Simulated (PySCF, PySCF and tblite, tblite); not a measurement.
**C6H11Br: conformers and averaged spectra**

Aim: find the conformers of C6H11Br (`BrC1CCCCC1`), weigh them, and average their properties.

Computed with tblite 0.8.0 (tight binding) and PySCF 2.14.0 (DFT, with response routines of our own); each step states its level. Atoms count from 0 throughout.

### Step 1. The starting structure

18 atoms, charge 0, multiplicity 1; geometry from: MMFF94s geometry.

Bonds of the start (Å): Br0–C1 1.94, C1–C2 1.53, C1–C6 1.53, C1–H7 1.11, C2–C3 1.51, C2–H8 1.10, C2–H9 1.11, C3–C4 1.52, C3–H10 1.10, C3–H11 1.11, C4–C5 1.53, C4–H12 1.09, C4–H13 1.10, C5–C6 1.52, C5–H14 1.10, C5–H15 1.09, C6–H16 1.10, C6–H17 1.10.

### Step 2. GFN2-xTB relaxation, conformer 1

What the job is given:

```
{"job": {"xc": "GFN2-xTB", "basis": "xTB", "kind": "relax"}, "charge": 0, "multiplicity": 1}
Br    -2.710400     1.702500    -0.574300
C     -1.143700     0.843900     0.174500
C     -1.278900    -0.677700     0.068700
C     -0.034700    -1.382600     0.554300
C      1.219800    -0.886100    -0.137300
C      1.355000     0.631300    -0.036200
C      0.108300     1.353500    -0.535400
H     -1.114300     1.142400     1.242700
H     -1.467400    -0.962700    -0.977600
H     -2.160300    -1.019600     0.645000
H      0.066500    -1.236900     1.642200
H     -0.141400    -2.472500     0.405000
H      1.176600    -1.168200    -1.193200
H      2.110000    -1.368800     0.281200
H      1.541900     0.914000     1.014600
H      2.227700     0.966900    -0.597400
H      0.222500     2.433500    -0.373200
H      0.014200     1.193300    -1.615200
```

Launch:

```bash
OMP_NUM_THREADS=1 python ens_run.py task.json out
```

This one command runs the whole study; its stages follow in the order run.

The program printed:

```text
step      E/eV     max force
  0    -614.02252    1.009
  1    -614.05458    0.396
  2    -614.06020    0.188
  3    -614.06491    0.116
  4    -614.06631    0.135
  5    -614.06799    0.104
  6    -614.06936    0.098
  7    -614.07073    0.091
  8    -614.07191    0.118
  9    -614.07315    0.100
 10    -614.07448    0.092
 11    -614.07599    0.094
 12    -614.07759    0.100
 13    -614.07905    0.107
 14    -614.08006    0.069
 15    -614.08056    0.052
 16    -614.08078    0.028
 17    -614.08078    0.028
 18    -614.08086    0.027
 19    -614.08108    0.029
 20    -614.08114    0.026
 21    -614.08125    0.018
 22    -614.08130    0.014
 23    -614.08135    0.019
 24    -614.08138    0.018
 25    -614.08142    0.011
 26    -614.08144    0.015
 27    -614.08147    0.016
 28    -614.08150    0.012
 29    -614.08152    0.009
 30    -614.08153    0.007
 31    -614.08154    0.010
 32    -614.08155    0.013
 33    -614.08156    0.009
 34    -614.08157    0.006
 35    -614.08158    0.005
 36    -614.08158    0.010
 37    -614.08159    0.011
 38    -614.08160    0.008
 39    -614.08161    0.008
 40    -614.08162    0.006
 41    -614.08163    0.009
 42    -614.08163    0.006
 43    -614.08163    0.003
```

Gain 0.059 eV; displacement 0.05 Å root mean square.

**GFN2-xTB relaxation, conformer 2**

What the job is given:

```
{"job": {"xc": "GFN2-xTB", "basis": "xTB", "kind": "relax"}, "charge": 0, "multiplicity": 1}
Br     1.484200    -1.329400    -1.953300
C      1.235900    -0.789200    -0.088800
C      1.298100     0.724000     0.043800
C      0.007900     1.423400    -0.442000
C     -1.232200     0.814900     0.228900
C     -1.315500    -0.690500    -0.002500
C     -0.043600    -1.397500     0.475000
H      2.114000    -1.228000     0.430600
H      2.152300     1.135100    -0.503300
H      1.438200     0.983100     1.101300
H      0.060700     2.484000    -0.203200
H     -0.082400     1.333400    -1.521700
H     -2.134600     1.297600    -0.173000
H     -1.209800     1.026900     1.295200
H     -2.181400    -1.084100     0.537400
H     -1.479400    -0.894100    -1.051600
H     -0.007800    -1.329200     1.577200
H     -0.113300    -2.473900     0.238200
```

The program printed:

```text
step      E/eV     max force
  0    -613.99738    0.723
  1    -614.01922    0.288
  2    -614.02497    0.228
  3    -614.03188    0.177
  4    -614.03565    0.205
  5    -614.03935    0.202
  6    -614.04241    0.137
  7    -614.04520    0.122
  8    -614.04784    0.167
  9    -614.05121    0.216
 10    -614.05515    0.181
 11    -614.05883    0.131
 12    -614.06168    0.119
 13    -614.06381    0.148
 14    -614.06530    0.121
 15    -614.06619    0.073
 16    -614.06663    0.050
 17    -614.06691    0.041
 18    -614.06716    0.037
 19    -614.06716    0.037
 20    -614.06726    0.031
 21    -614.06741    0.025
 22    -614.06749    0.037
 23    -614.06766    0.051
 24    -614.06782    0.047
 25    -614.06800    0.026
 26    -614.06812    0.025
 27    -614.06821    0.023
 28    -614.06828    0.026
 29    -614.06834    0.017
 30    -614.06838    0.016
 31    -614.06840    0.015
 32    -614.06843    0.017
 33    -614.06847    0.015
 34    -614.06850    0.014
 35    -614.06853    0.016
 36    -614.06857    0.019
 37    -614.06862    0.024
 38    -614.06868    0.018
 39    -614.06872    0.014
 40    -614.06874    0.011
 41    -614.06876    0.009
 42    -614.06876    0.006
 43    -614.06877    0.006
 44    -614.06877    0.005
 45    -614.06878    0.005
 46    -614.06878    0.004
```

Hardware: 1 thread of Intel Xeon 6975P-C, shared host.

Gain 0.071 eV; displacement 0.08 Å root mean square.

### Step 3. Shieldings, conformer 1: PBE0/pcSseg-1 in chloroform

What the job is given:

```
{"job": {"xc": "PBE0", "basis": "pcSseg-1", "solvent": "chloroform", "kind": "nmr", "pop": true}, "charge": 0, "multiplicity": 1}
Br    -2.730095     1.733713    -0.502289
C     -1.116914     0.826578     0.190410
C     -1.276237    -0.675933     0.042040
C     -0.028227    -1.375301     0.578994
C      1.216900    -0.884337    -0.154156
C      1.353914     0.628877    -0.011674
C      0.108441     1.331819    -0.550062
H     -1.072555     1.107353     1.245702
H     -1.410059    -0.924070    -1.014022
H     -2.161915    -1.017223     0.582759
H      0.073422    -1.167690     1.647164
H     -0.136103    -2.454399     0.456837
H      1.141371    -1.144140    -1.212634
H      2.103619    -1.377105     0.248715
H      1.488792     0.884201     1.042416
H      2.232451     0.980175    -0.555517
H      0.203859     2.413276    -0.429269
H      0.000578     1.120524    -1.617072
```

The program printed:

```text
coarse grid: 65608 points
cycle   1  E = -2808.5067800693  dE = -4.901e-01  |g| = 7.523e-01  |ddm| = 3.759e+00
cycle   2  E = -2808.5048071100  dE =  1.973e-03  |g| = 5.039e-01  |ddm| = 6.480e-01
cycle   3  E = -2808.5431649903  dE = -3.836e-02  |g| = 1.593e-01  |ddm| = 4.779e-01
cycle   4  E = -2808.5492038208  dE = -6.039e-03  |g| = 2.395e-02  |ddm| = 1.606e-01
cycle   5  E = -2808.5493029396  dE = -9.912e-05  |g| = 9.618e-03  |ddm| = 2.723e-02
cycle   6  E = -2808.5493259124  dE = -2.297e-05  |g| = 1.415e-03  |ddm| = 8.809e-03
cycle   7  E = -2808.5493262177  dE = -3.053e-07  |g| = 4.834e-04  |ddm| = 1.635e-03
final grid: 139416 points
cycle   8  E = -2808.5493574338  dE = -4.304e-08  |g| = 5.636e-04  |ddm| = 1.808e-03
cycle   9  E = -2808.5493574080  dE =  2.583e-08  |g| = 6.751e-04  |ddm| = 1.037e-03
cycle  10  E = -2808.5493574861  dE = -7.812e-08  |g| = 6.996e-05  |ddm| = 5.664e-04
cycle  11  E = -2808.5493574873  dE = -1.186e-09  |g| = 7.294e-06  |ddm| = 6.345e-05
cycle  12  E = -2808.5493574873  dE = -2.728e-12  |g| = 3.166e-06  |ddm| = 1.385e-05
converged SCF energy = -2808.5493574873

GIAO shielding tensors (ppm)
atom      isotropic    diamagn.    paramagn.     s11        s22        s33       span
  0 Br    2135.077    3122.397    -987.319   1552.156   1841.142   3011.933   1459.776
  1 C      118.221     244.193    -125.972     77.379    116.830    160.453     83.074
  2 C      143.869     246.457    -102.587    130.421    138.630    162.557     32.136
  3 C      155.229     246.725     -91.496    149.916    154.999    160.773     10.857
  4 C      158.125     246.785     -88.660    153.930    157.078    163.369      9.440
  5 C      155.232     246.725     -91.494    149.917    154.989    160.788     10.872
  6 C      143.885     246.450    -102.566    130.448    138.662    162.544     32.096
  7 H       27.535      29.660      -2.125     21.970     28.467     32.167     10.197
  8 H       29.959      29.999      -0.040     25.752     30.692     33.432      7.681
  9 H       29.368      29.437      -0.069     23.611     30.085     34.409     10.799
 10 H       30.308      30.393      -0.085     26.424     28.499     36.000      9.576
 11 H       29.818      29.227       0.590     24.559     27.676     37.218     12.659
 12 H       30.496      30.300       0.196     27.352     27.955     36.182      8.830
 13 H       30.056      29.296       0.760     25.196     27.513     37.459     12.263
 14 H       30.306      30.390      -0.084     26.424     28.494     36.000      9.576
 15 H       29.818      29.227       0.590     24.560     27.674     37.218     12.658
 16 H       29.369      29.434      -0.064     23.613     30.081     34.414     10.801
 17 H       29.959      29.997      -0.038     25.754     30.687     33.437      7.683
```

Wall time 31 s (1 thread of Intel Xeon 6975P-C, shared host); peak memory 1.1 GiB.

In short: HOMO -7.82 eV, LUMO 0.13 eV; dipole 3.14 D.

Orbitals, density, ELF and potential are computed afterwards from the orbital file.

Frontier orbitals at PBE0/pcSseg-1, with the share of their density that lies nearest to each atom:

| orbital | energy (eV) | lies on |
| --- | --- | --- |
| HOMO | -7.82 | Br0 80 % |
| LUMO | 0.13 | Br0 41 %; C1 31 % |

ELF in a plane through or near 11 of the atoms.

Values, 10 rows by 14 columns:
```
0.00 0.00 0.00 0.00 0.00 0.00 0.00 0.00 0.00 0.00 0.00 0.00 0.00 0.00
0.00 0.00 0.00 0.00 0.00 0.03 0.01 0.00 0.04 0.01 0.00 0.00 0.00 0.00
0.00 0.00 0.00 0.00 0.49 0.99 0.73 0.12 0.99 0.92 0.00 0.00 0.00 0.00
0.00 0.00 0.00 0.00 0.09 0.91 0.44 0.70 0.95 0.31 0.27 0.67 0.27 0.00
0.00 0.00 0.00 0.72 0.63 0.80 0.49 0.70 0.89 0.31 0.74 0.84 0.60 0.04
0.00 0.00 0.03 0.99 1.00 0.25 0.55 0.14 0.52 0.73 0.24 0.26 0.65 0.07
0.00 0.00 0.00 0.07 0.05 0.56 0.21 0.73 0.42 0.09 0.65 0.85 0.49 0.01
0.00 0.00 0.00 0.00 0.52 1.00 0.84 0.31 1.00 0.89 0.01 0.14 0.01 0.00
0.00 0.00 0.00 0.00 0.04 0.74 0.18 0.01 0.69 0.26 0.00 0.00 0.00 0.00
0.00 0.00 0.00 0.00 0.00 0.00 0.00 0.00 0.00 0.00 0.00 0.00 0.00 0.00
```
The map spans 11.7 Å across and 9.5 Å up, centred on the molecule. Atoms in the plane (x, y in Å): Br0 (3.3, 0.0), C1 (1.4, 0.0), C2 (0.7, -1.3), C3 (-0.8, -1.3), C5 (-0.8, 1.3), C6 (0.7, 1.3), H9 (1.2, -2.1), H11 (-1.3, -2.1), H13 (-2.5, 0.0), H15 (-1.3, 2.1), H16 (1.2, 2.1).

log10 of the density (e/Å³) in the same plane.

Values, 10 rows by 14 columns:
```
-4.0 -4.0 -4.0 -4.0 -4.0 -4.0 -4.0 -4.0 -4.0 -4.0 -4.0 -4.0 -4.0 -4.0
-4.0 -4.0 -4.0 -4.0 -3.3 -2.6 -2.7 -2.9 -2.6 -2.9 -3.9 -4.0 -4.0 -4.0
-4.0 -4.0 -4.0 -3.4 -1.9 -0.8 -0.9 -1.3 -0.6 -1.3 -2.6 -3.0 -3.7 -4.0
-4.0 -4.0 -3.9 -2.7 -1.5 -0.1  0.2  0.0  0.2 -0.9 -1.3 -1.3 -2.0 -3.2
-4.0 -4.0 -3.0 -1.5 -0.7  0.0  0.2  0.0  0.2 -0.5 -0.2 -0.1 -1.1 -2.4
-4.0 -4.0 -2.7 -1.0  0.2  0.3 -0.2 -0.6  0.3  0.0  0.6  0.6 -0.8 -2.2
-4.0 -4.0 -3.4 -2.1 -1.3 -0.2  0.8  0.2  0.2 -0.9 -0.7 -0.7 -1.5 -2.7
-4.0 -4.0 -4.0 -3.1 -1.6 -0.1 -0.3 -0.7  0.1 -0.9 -2.1 -2.2 -2.8 -3.2
-4.0 -4.0 -4.0 -3.9 -2.6 -1.8 -1.9 -2.1 -1.7 -2.2 -3.3 -4.0 -4.0 -3.9
-4.0 -4.0 -4.0 -4.0 -4.0 -3.7 -3.7 -3.9 -3.7 -3.9 -4.0 -4.0 -4.0 -4.0
```
The map spans 11.7 Å across and 9.5 Å up, centred on the molecule. Atoms in the plane (x, y in Å): Br0 (3.3, 0.0), C1 (1.4, 0.0), C2 (0.7, -1.3), C3 (-0.8, -1.3), C5 (-0.8, 1.3), C6 (0.7, 1.3), H9 (1.2, -2.1), H11 (-1.3, -2.1), H13 (-2.5, 0.0), H15 (-1.3, 2.1), H16 (1.2, 2.1).

On the surface of density 0.002 e/bohr³ the electrostatic potential runs from -0.94 V near Br0 to 0.97 V near H7.

### Step 4. Shieldings, conformer 2: PBE0/pcSseg-1 in chloroform

What the job is given:

```
{"job": {"xc": "PBE0", "basis": "pcSseg-1", "solvent": "chloroform", "kind": "nmr", "pop": false}, "charge": 0, "multiplicity": 1}
Br     1.321374    -1.242607    -2.006050
C      1.220412    -0.782410    -0.087242
C      1.276806     0.727202     0.082231
C      0.012770     1.399119    -0.445972
C     -1.225763     0.815071     0.227185
C     -1.296053    -0.689851    -0.014243
C     -0.041495    -1.376828     0.517081
H      2.110130    -1.251291     0.340966
H      2.156623     1.128207    -0.426428
H      1.383230     0.937411     1.151024
H      0.069415     2.474035    -0.264568
H     -0.055062     1.246474    -1.525504
H     -2.122598     1.295401    -0.167565
H     -1.185550     1.011938     1.301791
H     -2.175960    -1.110117     0.476263
H     -1.388393    -0.881463    -1.085659
H      0.015994    -1.244670     1.602034
H     -0.084640    -2.449304     0.312999
```

The program printed:

```text
coarse grid: 65608 points
cycle   1  E = -2808.5043340980  dE = -4.778e-01  |g| = 7.569e-01  |ddm| = 3.738e+00
cycle   2  E = -2808.5028002605  dE =  1.534e-03  |g| = 5.083e-01  |ddm| = 6.674e-01
cycle   3  E = -2808.5427089788  dE = -3.991e-02  |g| = 1.563e-01  |ddm| = 4.800e-01
cycle   4  E = -2808.5485193714  dE = -5.810e-03  |g| = 2.592e-02  |ddm| = 1.542e-01
cycle   5  E = -2808.5486276712  dE = -1.083e-04  |g| = 9.190e-03  |ddm| = 2.748e-02
cycle   6  E = -2808.5486486509  dE = -2.098e-05  |g| = 1.608e-03  |ddm| = 8.498e-03
cycle   7  E = -2808.5486490530  dE = -4.022e-07  |g| = 4.989e-04  |ddm| = 1.889e-03
final grid: 139416 points
cycle   8  E = -2808.5486441483  dE = -4.740e-08  |g| = 5.952e-04  |ddm| = 2.216e-03
cycle   9  E = -2808.5486441222  dE =  2.608e-08  |g| = 7.194e-04  |ddm| = 1.199e-03
cycle  10  E = -2808.5486442002  dE = -7.799e-08  |g| = 7.074e-05  |ddm| = 6.210e-04
cycle  11  E = -2808.5486442014  dE = -1.181e-09  |g| = 9.287e-06  |ddm| = 6.830e-05
cycle  12  E = -2808.5486442014  dE = -3.638e-11  |g| = 2.452e-06  |ddm| = 1.456e-05
converged SCF energy = -2808.5486442014

GIAO shielding tensors (ppm)
atom      isotropic    diamagn.    paramagn.     s11        s22        s33       span
  0 Br    2268.682    3123.727    -855.045   1631.168   2197.233   2977.645   1346.477
  1 C      117.920     245.764    -127.844     75.432    112.644    165.683     90.250
  2 C      148.140     245.810     -97.670    135.052    145.808    163.559     28.506
  3 C      162.644     245.934     -83.290    154.983    163.113    169.835     14.852
  4 C      157.239     246.232     -88.994    153.791    156.654    161.271      7.480
  5 C      162.655     245.933     -83.278    154.994    163.124    169.846     14.852
  6 C      148.127     245.809     -97.682    135.031    145.798    163.552     28.521
  7 H       26.776      29.704      -2.929     21.208     25.563     33.556     12.348
  8 H       29.604      29.368       0.237     24.718     28.334     35.761     11.044
  9 H       29.839      29.872      -0.032     25.806     27.165     36.548     10.742
 10 H       30.142      29.076       1.066     24.862     27.617     37.948     13.086
 11 H       29.592      29.627      -0.035     25.020     30.630     33.126      8.106
 12 H       29.921      29.081       0.840     25.147     27.426     37.189     12.043
 13 H       30.481      30.125       0.356     26.514     28.147     36.781     10.267
 14 H       30.143      29.078       1.066     24.863     27.618     37.950     13.087
 15 H       29.592      29.627      -0.035     25.020     30.631     33.127      8.107
 16 H       29.839      29.872      -0.033     25.805     27.165     36.548     10.742
 17 H       29.603      29.368       0.235     24.716     28.335     35.759     11.044
```

Run time: 27 s. Hardware: 1 thread of Intel Xeon 6975P-C, shared host; peak memory 1.1 GiB.

Key values: HOMO -7.74 eV, LUMO 0.21 eV; dipole 2.77 D.

(Continued in part 2 of 3.)
